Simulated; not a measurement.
# SnSe2 (CdCl2 (3R octahedral) bulk): testing the settings of optics runs, part 2 of 2

Which of these optics inputs for SnSe2 (CdCl2 (3R octahedral) bulk) end well? Each is run as it stands.

Plane waves, PAW; the settings change from run to run, as each input shows; no spin-orbit coupling unless a run is so named. Earlier steps stand in the parts before.

## 4. Try 3

File input.yaml:

```yaml
crystal:
  lattice:
    - [1.912291609, 1.1040620752, 6.3350940106]
    - [-1.912291609, 1.1040620752, 6.3350940106]
    - [0.0, -2.2081241505, 6.3350940106]
  atoms:
    - { symbol: Sn, position: [0.0, 0.0, 0.0] }
    - { symbol: Se, position: [0.2505568934, 0.2505568934, 0.2505568934] }
    - { symbol: Se, position: [0.7494431066, 0.7494431066, 0.7494431066] }
kpoints:
  mp_grid: { grid: [6, 6, 6] }
hamiltonian:
  xc: r2scan
scf:
  occupations: { method: fixed }
output:
  optics:
    e_range: [0, 10]
    de: 0.1
    sigma: 0.4
    scissors: 0
    scheme: fermi_dirac
    bands: { spectra_wanted_up_to: 10 }
    kdotp_interpolation: "off"
  write_density: true
  write_potential: true
  elf: true
  volumetric_format: npy
```

Started as:

```
dft run input.yaml --threads 4 --pin off --max-ram 3686MiB --backend cpu --events-out ev --progress --plain --runs-dir out
```

Standard output:

```text
Warning: RAYON_NUM_THREADS=4 ignored (pool sized by the plan → 4); use --threads N
basis.fft_grid_basis auto: the FFT boxes are laid along the combinations [[1, -1, 0], [0, 1, 0], [0, -1, 1]] of the cell's own vectors, 3.825, 6.709 and 3.825 Å long. The dense box has 30×50×30 points. Along the cell's own vectors, as sized, it would have 50×50×50, 2.78 times as many. Of the 12 symmetry operations that the crystal satisfies within crystal.symmetry.tolerance (time reversal apart; of a slab, those that keep its plane) the dense box along the cell's own vectors carries 12, and the one as laid loses 8 of those. basis.fft_grid_basis: typed keeps the cell's own vectors: state it where this run's energies or levels are differenced outside the engine with another run's, or held beside a run that keeps those vectors. Those combinations have planes normal to reciprocal vector 3, as the cell's own vectors have. Each planar average written beside output.write_density, output.write_potential has a row for each plane of the box: 30. The volumetric files lie along those combinations, not along the cell's own vectors: a cube or XSF file states them, and fields.json those of NumPy files.
Engine: dft, aarch64-unknown-linux-gnu
Pseudopotentials: kind: paw
Pseudopotential: Sn, paw, valence charge 14, recommended cutoff 500 eV (meta_gga), Sn.paw
Pseudopotential: Se, paw, valence charge 16, recommended cutoff 500 eV (meta_gga), Se.paw
Functional definition: r2SCAN
  parameter k0 = 0.174
  parameter k1 = 0.065
  parameter a1 = 4.9479
  exchange = r2scan_x(k0 = k0, k1 = k1, a1 = a1)
  correlation = r2scan_c
Crystal: 3 atoms, lattice volume = 80.251 Å³
Basis set: ecut = 500 eV, 2015 PW (Γ), FFT grids on a1−a2, a2, −a2+a3, exchange–correlation on 120×200×120 points (64 copies of the dense FFT grid, shifted against one another)
Bands: 28, of which v1, the nominal top of the filled ones, is band 23 counted from 1 (22 counted from 0)
Symmetry: 12 space group operations
Space group: R-3m (ITA 166), of the structure as read, at distance tolerance 4.3e-5 Å
k-points: 32 of 216
Non-local potential: Sn, projectors of the file, l = 0: 2, l = 1: 2, l = 2: 2, l = 3: 2
Non-local potential: Se, projectors of the file, l = 0: 2, l = 1: 2, l = 2: 3, l = 3: 1
PAW form: soft (Blöchl's): semilocal exchange-correlation on the pseudo side does not see the compensation charge
PAW frozen core: Sn, regenerated for the run's functional (the file was generated under x = pbe(κ = 0.804, μ = 0.2195149727645171), c = pbe(β = 0.06672455060314922))
PAW frozen core: Se, regenerated for the run's functional (the file was generated under x = pbe(κ = 0.804, μ = 0.2195149727645171), c = pbe(β = 0.06672455060314922))
PAW one-centre angular grid: Sn, 590 points (default); XC on 249 of its mesh's 2787 points in the sphere
PAW one-centre angular grid: Se, 590 points (default); XC on 160 Gauss nodes
Initial density: superposition of atomic densities (neutral atoms: chi_scale 0, normalization atom), corrected by the library's trained network
Initial wavefunctions: pseudopotential atomic-orbital guess
Functional: x = r2scan, c = r2scan; τ floored in thin density (d = 2e-4 eV/Å³)
SCF iter   1: F=—  HF=-16996.126341 eV  |F-HF|=—  |Δ(HF+E_count)|=         —  Δρ=6.38e-3  dr2=4.87e-2  dr2_τ=7.17e-3  ethr=1.77e-3  ⟨swp⟩=5.0  Hψ=3270  notcnv=0  defer=94
preconditioner: auto → Resta (q_TF=auto, 2.487 Å⁻¹)  ε∞=2.6  [insulator: Δε(μ)=0.624 eV  Ē_g=16.867 eV  n_scr=22 (ndim 8)  ℏωp=21.1 eV  f_vac=0.097  ε∞_Penn≈2.6]
SCF iter   2: F=—  HF=-16996.141688 eV  |F-HF|=—  |Δ(HF+E_count)|=   1.53e-2  Δρ=2.98e-3  dr2=5.01e-3  dr2_τ=2.07e-4  ethr=1.06e-4  ⟨swp⟩=3.0  Hψ=1881  notcnv=0  defer=93
SCF iter   3: F=—  HF=-16996.142138 eV  |F-HF|=—  |Δ(HF+E_count)|=   4.49e-4  Δρ=1.15e-3  dr2=7.26e-4  dr2_τ=1.40e-5  ethr=1.09e-5  ⟨swp⟩=2.9  Hψ=1625  notcnv=0  defer=95
SCF iter   4: F=—  HF=-16996.142228 eV  |F-HF|=—  |Δ(HF+E_count)|=   9.08e-5  Δρ=2.07e-4  dr2=2.04e-5  dr2_τ=8.26e-7  ethr=1.58e-6  ⟨swp⟩=2.0  Hψ=1174  notcnv=0  defer=96
SCF iter   5: F=—  HF=-16996.142237 eV  |F-HF|=—  |Δ(HF+E_count)|=   9.02e-6  Δρ=5.80e-5  dr2=1.93e-6  dr2_τ=4.93e-8  ethr=4.44e-8  ⟨swp⟩=2.0  Hψ=1534  notcnv=0  defer=32
SCF iter   6: F=—  HF=-16996.142239 eV  |F-HF|=—  |Δ(HF+E_count)|=   1.41e-6  Δρ=7.81e-6  dr2=5.61e-8  dr2_τ=6.39e-10  ethr=4.19e-9  ⟨swp⟩=2.0  Hψ=1116  notcnv=0  defer=32
SCF iter   7: F=—  HF=-16996.142239 eV  |F-HF|=—  |Δ(HF+E_count)|=   4.88e-8  Δρ=2.54e-6  dr2=8.26e-9  dr2_τ=2.27e-10  ethr=1.22e-10  ⟨swp⟩=2.8  Hψ=1536  notcnv=0  defer=32
SCF iter   8: F=—  HF=-16996.142239 eV  |F-HF|=—  |Δ(HF+E_count)|=   1.59e-9  Δρ=5.71e-7  dr2=2.84e-10  dr2_τ=5.69e-12  ethr=1.80e-11  ⟨swp⟩=2.0  Hψ=1280  notcnv=0  defer=32
SCF iter   9: F=—  HF=-16996.142239 eV  |F-HF|=—  |Δ(HF+E_count)|=  2.11e-10  Δρ=1.68e-7  dr2=2.30e-11  dr2_τ=8.24e-13  ethr=1.00e-12  ⟨swp⟩=2.0  Hψ=1288  notcnv=0  defer=32
SCF iter  10: F=-16996.142239 eV  HF=-16996.142239 eV  |F-HF|=0.00e0  |Δ(HF+E_count)|=  1.46e-11  Δρ=4.02e-8  dr2=2.94e-12  dr2_τ=5.51e-14  ethr=1.00e-12  ⟨swp⟩=8.7  Hψ=3983  notcnv=0
SCF 1 converged in 10 iterations: F = -16996.142239 eV  dr2 = 2.94e-12
NSCF: frozen V_eff on 32 k-points
NSCF: frozen V_eff on 1 k-points
NSCF: frozen V_eff on 1 k-points
NSCF: frozen V_eff on 1 k-points
SCF converged after 10 iterations
Free energy (F): -16996.142239 eV
Harris-Foulkes:  -16996.142239 eV  (|F-HF|=0.00e0)
Internal energy: -16996.142239 eV  (E = F + TS)
E sigma→0 (E₀):  -16996.142239 eV
Fermi energy:    7.278840 eV
--- Per-component energies (eV) ---
  E_band       = -918.119027
  E_kinetic    = 424.789260
  E_local      = -6238.844251  (includes V_loc(G=0)·N_el)
  E_nonlocal   = -1222.033894
  E_hartree    = 3186.959392
  E_xc         = -569.624858
  E_vxc        = -313.810018  (∫ρ·V_xc dr)
  E_paw        = -8014.998138  (= ΣΔE_a)
  E_vpaw       = 41.149718  (= ΣTr[D̂ρ^β])
  E_aug_tail   = -0.000420  (compensation charges beyond the density's cutoff)
  E_vtau       = 16.711772  (kinetic-family band-sum trace: ∫τ·v_τ [+ j·A + Jᵃ·Aᵃ] dr)
  E_ewald      = -4559.595109
  E_core_change = -2.794221  (= ΣΔE_core)
  E_smearing   = -0.000000  (= −TS)
  E_closure    = 0.000000  (closes the sum)
  Σ components = -16996.142239   (vs F -16996.142239, Δ=0.00e0)
--- Band table (eV; the first three rows and the last of 32) ---
  k-point 0: bands = ["-40.2311", "-40.2311", "-40.2311", "-40.2311", "-40.2014", "-40.2014", "-40.2008", "-40.2008", "-40.1884", "-40.1882", "-14.6764", "-14.6764", "-14.6336", "-14.6232", "-14.6232", "-6.9774", "-5.3235", "1.1797", "6.7022", "6.7022", "6.9845", "6.9845", "7.0416", "8.7149", "10.8042", "12.1616", "12.1616", "15.9333"]
  k-point 1: bands = ["-40.2311", "-40.2311", "-40.2309", "-40.2309", "-40.2014", "-40.2014", "-40.2009", "-40.2009", "-40.1883", "-40.1881", "-14.6892", "-14.6673", "-14.6308", "-14.6248", "-14.6217", "-6.6965", "-5.1537", "1.2296", "4.7896", "5.7354", "6.0061", "6.9697", "7.0398", "9.7836", "11.5392", "12.6305", "12.8209", "15.1671"]
  k-point 2: bands = ["-40.2311", "-40.2310", "-40.2306", "-40.2306", "-40.2014", "-40.2013", "-40.2011", "-40.2010", "-40.1881", "-40.1880", "-14.7189", "-14.6561", "-14.6412", "-14.6116", "-14.6080", "-5.9468", "-4.8551", "0.7362", "3.2915", "4.4699", "5.2023", "6.4585", "6.7846", "9.0874", "12.0012", "13.6617", "13.7602", "14.5320"]
  k-point 31: bands = ["-40.2311", "-40.2311", "-40.2311", "-40.2311", "-40.2012", "-40.2012", "-40.2010", "-40.2010", "-40.1883", "-40.1882", "-14.6763", "-14.6763", "-14.6335", "-14.6232", "-14.6232", "-6.8241", "-5.6126", "1.9834", "5.2402", "6.5729", "6.5729", "7.1152", "7.1152", "10.0600", "10.8358", "12.2411", "12.2411", "15.8763"]
```

Run time: 10 s. Hardware: 4 threads of Arm Neoverse V1, shared host; peak memory 0.68 GiB.

optics.tsv begins:

```
# eps_inf(xx yy zz) = 10.861106 10.861106 8.737588
# eps_inf_bands = all
# eps_inf_summed_bands(xx yy zz) = 10.775182 10.775182 8.650422
# eps_inf_completed(xx yy zz) = 10.861106 10.861106 8.737588
# eps_inf_relative_error = 0.1054
# f_sum_n_eff(xx yy zz) = 19.550901 19.550901 19.181577 of n_electrons = 46.000000
# n_bands = 46
# n_bands_set_by = photon_energy
# valid_up_to_ev = 17.633504
# least_direct_gap_ev = 8.224969e-1 at k(fractional) = 0.000000 -0.500000 -0.500000, k_point = 12, channel = 0, bands = 22 23 (counted from 0)
```

The dielectric function from optics.tsv (yy equals xx), one row in 7 (narrow peaks fall between the rows):

```
E (eV)  ε₂ xx  ε₂ zz  ε₁ xx  ε₁ zz
  0.00   0.00   0.00  10.78   8.65
  0.70   0.37   0.28  11.19   8.91
  1.40   1.46   1.00  12.22   9.48
  2.10   3.52   2.18  13.15  10.03
  2.80   6.85   3.99  13.87  10.11
  3.50  12.19   5.73  11.65   9.66
  4.20  13.78   7.44   5.92   8.56
  4.90  13.04   9.12   1.77   8.05
  5.60  10.37  12.74  -1.46   4.94
  6.30   7.89  11.79  -2.26  -0.92
  7.00   6.05   7.92  -2.80  -3.11
  7.70   4.27   5.42  -2.46  -2.95
  8.40   3.58   3.87  -1.79  -2.43
  9.10   3.26   3.30  -1.65  -1.61
  9.80   2.87   3.27  -1.71  -1.68
```

Tallest peaks of ε₂ (mean of the periodic axes): 11.7 at 4.20 eV, 11.7 at 5.00 eV.

## 5. Summary

What follows sums up all 2 parts.

| try | settings | ended | result | fault | time |
| --- | --- | --- | --- | --- | --- |
| 1 | PBEsol, 6×6×6, gaussian width 0.05 eV, scissors 2.5 eV | converged | ε∞ 7.54 (xx, yy), 6.67 (zz); tallest peak of ε₂: no peak (peaks narrower than the grid or mesh resolves) | the energy step is wider than the whole range | 53 s |
| 2 | PBE, 4×4×4, fermi-dirac width 0.4 eV, scissors 1 eV | converged | ε∞ 13.14 (xx, yy), 9.26 (zz); tallest peak of ε₂: 16.6 at 4.60 eV |  | 3 s |
| 3 | r2SCAN, 6×6×6, fermi-dirac width 0.4 eV, scissors 0 eV | converged | ε∞ 10.86 (xx, yy), 8.74 (zz); tallest peak of ε₂: 11.7 at 5.00 eV |  | 10 s |

In words: 3 converged. Among the runs without a faulty setting ε∞ spans 10.15 (r2SCAN, scissors 0 eV) to 11.85 (PBE, scissors 1 eV); meshes, bands summed and other settings differ too, as the inputs show. These values shouldn't be quoted for the material: the settings weren't chosen for accuracy.
